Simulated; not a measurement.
# Ionising americium step by step, Am⁷²⁺ to Am⁹⁴⁺

An exercise on one series of results from a longer session: the logs are not shown, and one member is left open.

Method: Dirac Kohn-Sham, PBE, spin-unpolarised, spherical densities, point nucleus; open shells are shared between the two j in proportion to 2j + 1. Code: a radial shooting solver on a logarithmic mesh, Libxc functionals.

## Starting point

```
element             : americium (Z = 95)
charges             : 72 to 94
first configuration : [Ar] 3d5
last configuration  : 1s1
```

The outer shells:

Am⁷²⁺
```
[Ar] core
3d [↑ ][↑ ][↑ ][↑ ][↑ ]
```

Am⁹⁴⁺
```
1s [↑ ]
```

Set-up of the first run:

Settings of this run:

```text
Z 95
configuration [Ar] 3d5
relativity Dirac
functional pbe,pbe
spin unpolarised
j_filling average
nucleus point
c 137.035999084
```

Among the steps run: Am⁷²⁺, [Ar] 3d5.

One table of the session follows, with a row left open; its other results are not shown here.

It belongs to the step «Am⁷²⁺, [Ar] 3d5». From the orbitals of this run (lengths in bohr):

| level | <r> | outermost maximum (interpolated) | 90 % within | nodes |
| --- | --- | --- | --- | --- |
| 2s1/2 | 0.05345 | 0.0460 | 0.0847 | 1 |
| 2p1/2 | 0.04310 | 0.0326 | 0.0732 | 0 |
| 2p3/2 | 0.05359 | 0.0418 | 0.0870 | 0 |
| 3s1/2 | 0.1348 | 0.128 | 0.198 | 2 |
| 3p1/2 | 0.1259 | 0.118 | 0.190 | 1 |
| 3p3/2 | 0.1426 | 0.135 | 0.212 | 1 |
| 3d3/2 | 0.1217 | 0.102 | 0.187 | 0 |
| 3d5/2 | ? | ? | ? | ? |

Estimate the missing values for 3d5/2.

**Answer.** <r>: 0.1266; outermost maximum (interpolated): 0.107; 90 % within: 0.193; nodes: 0. In the column «<r>» it lies between 3p1/2 (0.1259) and 3s1/2 (0.1348).

To keep in mind: Spin polarisation and multiplet splitting are left out, so open shells lie too high by an amount that depends on their filling.

Timing: 23 timed runs behind this took 0.02 to 0.09 s of wall time each (median 0.05 s), on one thread (processor not recorded).
